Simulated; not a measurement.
# Hf: what a guessed cell relaxes into, part 2 of 2

The task: take a trial cell of Hf to zero force and stress.

DFT PBE, scalar-relativistic, plane waves, PAW. The steps go on from the part before.

## 4. Relaxation on the finer mesh

The end of the coarse run is the new start.

Input file input.yaml:

```yaml
crystal:
  lattice:
    - [2.8971601022, 2.793e-07, 0.0]
    - [-1.448580293, 2.5090141076, 0.0]
    - [0.0, 0.0, 23.8]
  atoms:
    - { symbol: Hf, position: [0.0, 0.0, 0.2941176471] }
  periodic: [true, true, false]
basis:
  ecutwfc: 420
kpoints:
  mp_grid: { grid: [24, 24, 1] }
hamiltonian:
  xc: pbe
scf:
  occupations: { method: gaussian, width: 0.1 }
output:
  forces: true
  stress: true
  eigenvalues: true
relax:
  adjacent_minimum: "off"
  f_tol: 0.01
  max_steps: 80
  cell: { stress_2d_tol: 0.02 }
```

Launch:

```console
> dft run input.yaml --threads 1 --pin off --max-ram 2048MiB --backend cpu --events-out ev --progress --plain --runs-dir out
```

Output:

```text
Warning: RAYON_NUM_THREADS=1 ignored (pool sized by the plan → 1); use --threads N
Engine: dft, x86_64-unknown-linux-gnu
Pseudopotentials: kind: paw
Pseudopotential: Hf, paw, valence charge 26, recommended cutoff 420 eV (normal), Hf.paw
Functional definition: PBE
  parameter kappa = 0.804
  parameter beta = 0.06672455060314922
  exchange = pbe_x(kappa = kappa, mu = beta*pi^2/3)
  correlation = pbe_c(beta = beta)
Crystal: 1 atoms, lattice volume = 173.003 Å³
Basis set: ecut = 420 eV, 3355 PW (Γ), exchange–correlation on 40×40×320 points (8 copies of the dense FFT grid, shifted against one another)
Bands: 17, of which v1, the nominal top of the filled ones, is band 13 counted from 1 (12 counted from 0)
Symmetry: 24 space group operations
Space group: P6/mmm (ITA 191), of the structure as read, at distance tolerance 5.6e-5 Å
k-points: 61 of 576
Non-local potential: Hf, projectors of the file, l = 0: 3, l = 1: 2, l = 2: 2, l = 3: 3
PAW form: soft (Blöchl's): semilocal exchange-correlation on the pseudo side does not see the compensation charge
PAW one-centre angular grid: Hf, 590 points (default); XC on 64 Gauss nodes
Initial density: superposition of atomic densities (neutral atoms: chi_scale 0, normalization atom), corrected by the library's trained network
Initial wavefunctions: pseudopotential atomic-orbital guess
Functional: x = pbe(κ = 0.804, μ = 0.2195149727645171), c = pbe(β = 0.06672455060314922)
SCF iter   1: F=—  HF=-15719.224058 eV  |F-HF|=—  |Δ(HF+E_count)|=         —  Δρ=4.31e-3  dr2=1.81e-2  ethr=1.77e-3  ⟨swp⟩=8.2  Hψ=6648  notcnv=0
preconditioner: auto → LDOS  [metal: Δε(μ)=0.037 eV  Ē_g=12.405 eV  σ=0.100 eV  W_gap=0.20  n_scr=14 (ndim 8)  ℏωp=12.0 eV  f_vac=0.795  D(μ)=2.51/eV (n_scr^D=12)  β→1.0]
SCF iter   2: F=—  HF=-15719.227667 eV  |F-HF|=—  |Δ(HF+E_count)|=   3.61e-3  Δρ=1.01e-3  dr2=2.46e-3  ethr=6.95e-5  ⟨swp⟩=3.2  Hψ=2788  notcnv=0
SCF iter   3: F=—  HF=-15719.228252 eV  |F-HF|=—  |Δ(HF+E_count)|=   5.85e-4  Δρ=3.83e-4  dr2=2.28e-4  ethr=9.45e-6  ⟨swp⟩=3.5  Hψ=2136  notcnv=0
SCF iter   4: F=—  HF=-15719.228314 eV  |F-HF|=—  |Δ(HF+E_count)|=   6.22e-5  Δρ=1.19e-4  dr2=2.40e-5  ethr=8.76e-7  ⟨swp⟩=3.3  Hψ=1853  notcnv=0
SCF iter   5: F=—  HF=-15719.228331 eV  |F-HF|=—  |Δ(HF+E_count)|=   1.71e-5  Δρ=5.25e-5  dr2=4.93e-6  ethr=9.24e-8  ⟨swp⟩=3.2  Hψ=2379  notcnv=0
SCF iter   6: F=—  HF=-15719.228334 eV  |F-HF|=—  |Δ(HF+E_count)|=   3.09e-6  Δρ=1.92e-5  dr2=1.44e-6  ethr=1.90e-8  ⟨swp⟩=2.9  Hψ=2215  notcnv=0
SCF iter   7: F=—  HF=-15719.228334 eV  |F-HF|=—  |Δ(HF+E_count)|=   4.36e-7  Δρ=7.09e-6  dr2=2.95e-7  ethr=5.54e-9  ⟨swp⟩=3.1  Hψ=2257  notcnv=0
iter 8 did not close the SCF: its close was put off until two iterations running show no level that it waits for move by more than its bar (scf_convergence_deferred on its scf_iter line)
SCF iter   8: F=-15719.228334 eV  HF=-15719.228334 eV  |F-HF|=1.80e-9  |Δ(HF+E_count)|=   7.29e-9  Δρ=1.60e-6  dr2=1.61e-8  ethr=3.85e-10  ⟨swp⟩=12.3  Hψ=6767  notcnv=0
SCF iter   9: F=-15719.228334 eV  HF=-15719.228334 eV  |F-HF|=1.93e-10  |Δ(HF+E_count)|=   2.24e-9  Δρ=4.10e-7  dr2=5.19e-10  ethr=6.19e-11  ⟨swp⟩=3.8  Hψ=4128  notcnv=0
SCF 1 converged in 9 iterations: F = -15719.228334 eV  dr2 = 5.19e-10
relax step   1: F+E_penalty+E_count = -15719.22833354 eV  Δ(F+E_penalty+E_count) = +0.000e0 eV  max|allowed force component| = 0.000e0 eV/Å  Δτ_max = 0.0000 Å  P = +1.287 N/m  Ω = 173.003 Å³  fix = [c, alpha, beta]  reactions: c +0.000 N/m  (9 SCF iters, dr2 threshold 1.00e-7 eV, accepted)
Crystal: 1 atoms, lattice volume = 177.372 Å³
Basis set: ecut = 420 eV, 3427 PW (Γ), exchange–correlation on 40×40×320 points (8 copies of the dense FFT grid, shifted against one another)
Initial density: handed on by an earlier stage of this run
Initial wavefunctions: those handed on with the density
iter 1 solved again at ethr=3.33e-5 eV; its pass at ethr=3.10e-3 eV (dr2=8.67e-3 eV) is discarded
SCF iter   1: F=—  HF=-15719.237162 eV  |F-HF|=—  |Δ(HF+E_count)|=         —  Δρ=1.10e-3  dr2=8.20e-3  ethr=3.33e-5  ⟨swp⟩=2.8  Hψ=7462  notcnv=0
preconditioner: auto → LDOS  [metal: Δε(μ)=0.032 eV  Ē_g=12.361 eV  σ=0.100 eV  W_gap=0.17  n_scr=14 (ndim 8)  ℏωp=11.8 eV  f_vac=0.796  D(μ)=2.57/eV (n_scr^D=12)  β→1.0]
SCF iter   2: F=—  HF=-15719.235325 eV  |F-HF|=—  |Δ(HF+E_count)|=   1.84e-3  Δρ=5.70e-4  dr2=4.73e-4  ethr=3.15e-5  ⟨swp⟩=2.3  Hψ=1235  notcnv=0
SCF iter   3: F=—  HF=-15719.235478 eV  |F-HF|=—  |Δ(HF+E_count)|=   1.52e-4  Δρ=1.19e-4  dr2=1.33e-4  ethr=1.82e-6  ⟨swp⟩=2.9  Hψ=1530  notcnv=0
SCF iter   4: F=—  HF=-15719.235474 eV  |F-HF|=—  |Δ(HF+E_count)|=   3.50e-6  Δρ=5.91e-5  dr2=1.37e-5  ethr=5.12e-7  ⟨swp⟩=3.1  Hψ=1871  notcnv=0
SCF iter   5: F=—  HF=-15719.235469 eV  |F-HF|=—  |Δ(HF+E_count)|=   5.17e-6  Δρ=4.03e-5  dr2=5.91e-6  ethr=5.25e-8  ⟨swp⟩=3.0  Hψ=2367  notcnv=0
SCF iter   6: F=—  HF=-15719.235465 eV  |F-HF|=—  |Δ(HF+E_count)|=   4.49e-6  Δρ=1.39e-5  dr2=3.42e-7  ethr=2.27e-8  ⟨swp⟩=2.9  Hψ=2275  notcnv=0
iter 7 did not close the SCF: its close was put off until two iterations running show no level that it waits for move by more than its bar (scf_convergence_deferred on its scf_iter line)
SCF iter   7: F=-15719.235465 eV  HF=-15719.235465 eV  |F-HF|=7.54e-8  |Δ(HF+E_count)|=   3.22e-7  Δρ=8.19e-6  dr2=6.51e-8  ethr=3.85e-10  ⟨swp⟩=11.6  Hψ=6670  notcnv=0
iter 8 did not close the SCF: its close was put off until two iterations running show no level that it waits for move by more than its bar (scf_convergence_deferred on its scf_iter line)
SCF iter   8: F=-15719.235465 eV  HF=-15719.235465 eV  |F-HF|=3.79e-9  |Δ(HF+E_count)|=   3.18e-8  Δρ=2.70e-6  dr2=7.24e-9  ethr=2.50e-10  ⟨swp⟩=3.8  Hψ=4804  notcnv=0
SCF iter   9: F=-15719.235465 eV  HF=-15719.235465 eV  |F-HF|=4.69e-10  |Δ(HF+E_count)|=   8.05e-9  Δρ=1.42e-7  dr2=2.85e-11  ethr=2.79e-11  ⟨swp⟩=3.6  Hψ=4638  notcnv=0
SCF 2 converged in 9 iterations: F = -15719.235465 eV  dr2 = 2.85e-11
relax step   2: F+E_penalty+E_count = -15719.23546505 eV  Δ(F+E_penalty+E_count) = -7.132e-3 eV  max|allowed force component| = 0.000e0 eV/Å  Δτ_max = 0.0000 Å  P = +0.002 N/m  Ω = 177.372 Å³  energy of the carried Pulay correction = -1.345e-4 eV  fix = [c, alpha, beta]  reactions: c +0.000 N/m  (9 SCF iters, dr2 threshold 1.00e-7 eV, accepted)
Initial wavefunctions: pseudopotential atomic-orbital guess (no wavefunctions were taken with the density)
iter 1 solved again at ethr=2.69e-8 eV; its pass at ethr=3.10e-3 eV (dr2=7.00e-6 eV) is discarded
SCF iter   1: F=—  HF=-15719.235605 eV  |F-HF|=—  |Δ(HF+E_count)|=         —  Δρ=1.28e-5  dr2=4.10e-8  ethr=2.69e-8  ⟨swp⟩=8.1  Hψ=12417  notcnv=0
preconditioner: auto → LDOS  [metal: Δε(μ)=0.040 eV  Ē_g=12.366 eV  σ=0.100 eV  W_gap=0.22  n_scr=14 (ndim 8)  ℏωp=11.8 eV  f_vac=0.796  D(μ)=2.45/eV (n_scr^D=10)  β→1.0]
SCF iter   2: F=—  HF=-15719.235597 eV  |F-HF|=—  |Δ(HF+E_count)|=   7.82e-6  Δρ=1.10e-5  dr2=1.59e-7  ethr=1.58e-10  ⟨swp⟩=4.7  Hψ=3394  notcnv=0
SCF iter   3: F=—  HF=-15719.235596 eV  |F-HF|=—  |Δ(HF+E_count)|=   3.30e-7  Δρ=1.87e-6  dr2=7.24e-9  ethr=1.58e-10  ⟨swp⟩=3.9  Hψ=2643  notcnv=0
SCF iter   4: F=—  HF=-15719.235596 eV  |F-HF|=—  |Δ(HF+E_count)|=   6.02e-9  Δρ=1.79e-7  dr2=8.00e-11  ethr=2.78e-11  ⟨swp⟩=3.0  Hψ=2453  notcnv=0
SCF iter   5: F=—  HF=-15719.235596 eV  |F-HF|=—  |Δ(HF+E_count)|=  2.62e-10  Δρ=5.86e-8  dr2=8.02e-12  ethr=1.00e-12  ⟨swp⟩=3.1  Hψ=2125  notcnv=0
SCF iter   6: F=—  HF=-15719.235596 eV  |F-HF|=—  |Δ(HF+E_count)|=  6.91e-11  Δρ=1.84e-8  dr2=2.93e-12  ethr=1.00e-12  ⟨swp⟩=12.6  Hψ=7868  notcnv=0
SCF iter   7: F=-15719.235596 eV  HF=-15719.235596 eV  |F-HF|=3.09e-11  |Δ(HF+E_count)|=  9.09e-12  Δρ=5.24e-9  dr2=8.80e-14  ethr=1.00e-12  ⟨swp⟩=6.4  Hψ=4629  notcnv=0
SCF 3 converged in 7 iterations: F = -15719.235596 eV  dr2 = 8.80e-14
relax step   3: F+E_penalty+E_count = -15719.23559650 eV  Δ(F+E_penalty+E_count) = -1.315e-4 eV  max|allowed force component| = 0.000e0 eV/Å  Δτ_max = 0.0000 Å  P = +0.002 N/m  Ω = 177.372 Å³  fix = [c, alpha, beta]  reactions: c +0.000 N/m  stress off target by 1.51e-3 N/m on what of the cell is left free  SCF on the basis re-selected at this cell (its energy is not comparable with the rows above)  (7 SCF iters)
basis re-selected at this cell: Δ(F+E_penalty+E_count) = -1.315e-4 eV, ΔP = -0.000 N/m vs the last step (what re-selecting the basis moved, of the pressure what is left beyond the Pulay correction that the steps carried, after the strain that the cell walked since its last selection, with what the two solves' SCF thresholds leave and, on support functions, any second-order correction that the steps lacked; it is no measure of the basis error at this ecutwfc). This SCF's stress stands 1.51e-3 N/m from its target on what of the cell is left free (relax.cell.stress_2d_tol is 2.00e-2 N/m) and its largest allowed force component is 0.00e0 eV/Å (relax.f_tol is 1.00e-2 eV/Å): within both
SCF converged after 7 iterations
Free energy (F): -15719.235596 eV
Harris-Foulkes:  -15719.235596 eV  (|F-HF|=3.09e-11)
Internal energy: -15719.223364 eV  (E = F + TS)
E sigma→0 (E₀):  -15719.229480 eV
Entropy (-TS):   -0.012232 eV (-12.232 meV/atom)
Fermi energy:    -4.287916 eV
--- Per-component energies (eV) ---
  E_band       = -589.352851
  E_kinetic    = 425.838826
  E_local      = -49268.529533  (includes V_loc(G=0)·N_el)
  E_nonlocal   = -1244.434373
  E_hartree    = 24170.525527
  E_xc         = -299.275631
  E_vxc        = -265.032063  (∫ρ·V_xc dr)
  E_paw        = -6927.790998  (= ΣΔE_a)
  E_vpaw       = 1421.753301  (= ΣTr[D̂ρ^β])
  E_aug_tail   = -0.000001  (compensation charges beyond the density's cutoff)
  E_ewald      = 17424.442819
  E_smearing   = -0.012232  (= −TS)
  E_closure    = 0.000000  (closes the sum)
  Σ components = -15719.235596   (vs F -15719.235596, Δ=0.00e0)
--- Forces (eV/Å), atoms counted from 1 ---
  atom   1  Hf     0.00000000     0.00000000     0.00000000
  max |Σ_I F_I| component: 1.31e-31 eV/Å
--- 2D stress c σ (N/m, compression-positive) ---
        0.001505      -0.000000       0.000000
       -0.000000       0.001505       0.000000
        0.000000       0.000000       0.000000
  P = ½ c Tr σ = 0.0015 N/m
--- Band table (eV; the first three rows and the last of 61) ---
  k-point 0: bands = ["-66.1815", "-35.0098", "-34.1976", "-34.1976", "-16.1661", "-16.1585", "-16.0816", "-16.0816", "-16.0777", "-16.0777", "-16.0036", "-9.7845", "-4.5609", "-4.0297", "-2.4374", "-2.4374", "-0.2524"]
  k-point 1: bands = ["-66.1796", "-35.0067", "-34.2201", "-34.2026", "-16.1644", "-16.1577", "-16.0818", "-16.0809", "-16.0790", "-16.0779", "-16.0058", "-9.7094", "-4.5234", "-4.0360", "-2.5188", "-2.3708", "-0.2138"]
  k-point 2: bands = ["-66.1743", "-34.9975", "-34.2857", "-34.2171", "-16.1596", "-16.1556", "-16.0829", "-16.0822", "-16.0788", "-16.0787", "-16.0118", "-9.4891", "-4.4128", "-4.0589", "-2.7408", "-2.1724", "-0.0985"]
  k-point 60: bands = ["-66.0602", "-35.0553", "-35.0553", "-34.7993", "-16.1330", "-16.1213", "-16.1213", "-16.1056", "-16.0647", "-16.0647", "-16.0426", "-3.9408", "-3.9408", "-3.7674", "-3.7674", "-1.4854", "3.7389"]
--- Relaxed structure (2 steps of the walk, 2 accepted, 1 SCFs on fresh bases) ---
  F+E_penalty+E_count = -15719.23559650 eV   max|allowed force component| = 0.000e0 eV/Å   (the final SCF, on the basis selected at the relaxed cell)
  cell:  # Å, volume = 177.3718 Å³
    - [2.933516452816872, 2.8281609349937765e-7, -2.831929048397111e-85]
    - [-1.4667584713343575, 2.540499629150979, -4.420789377001468e-82]
    - [-2.3260086566477477e-84, -4.1948142481650926e-81, 23.8]
  atoms:
    - { symbol: Hf, position: [5.852095443365248e-98, -2.3408381773460992e-97, 0.2941176471] }
```

Run time: 32 s. Hardware: 1 thread of AMD EPYC 7R13 (Zen 3), shared host; peak memory 0.55 GiB.

The steps of the relaxation:

| step | energy from step 1 (eV/cell) | largest force component (eV/Å) | area (Å²) |
| --- | --- | --- | --- |
| 1 | 0.0000 | 0.0000 | 7.269 |
| 2 | -0.0071 | 0.0000 | 7.453 |
| 3 | -0.0073 | 0.0000 | 7.453 |

Step 1 is the start. The plane-wave basis is chosen anew at step 3, where the geometry repeats and the energy can jump.

|  | before | after |
| --- | --- | --- |
| a (Å) | 2.897 | 2.934 |
| b (Å) | 2.897 | 2.934 |
| γ (°) | 120.0 | 120.0 |
| area (Å²/atom) | 7.27 | 7.45 |
| thickness between outermost nuclei (Å) | 0.00 | 0.00 |
| shortest distance (Å) | 2.897 | 2.934 |
| layer group | p6/mmm (No. 80) | p6/mmm (No. 80) |

## 5. What came out

The summary covers parts 1 to 2. Changes of volume or cell count from the first structure of part 1.

| quantity | value |
| --- | --- |
| symmetry at the end (tolerance 0.05 Å) | layer group p6/mmm (No. 80) |
| relaxed cell | a = 2.934 Å, b = 2.934 Å, γ = 120.0° |
| area | 7.45 Å²/atom |
| thickness between outermost nuclei | 0.00 Å |
| energy over the standard state | +2.13 eV/atom |
| gap on the mesh | none (metal) |

In words: The layer group p6/mmm (No. 80) is kept, and the area per atom shrinks by 4.0 % from the first guess. It lies above the element's standard state, so it is metastable at best. No finished test with a distortion of lower symmetry is shown, so the end may be a saddle point. Spin-orbit coupling is left out for Hf.
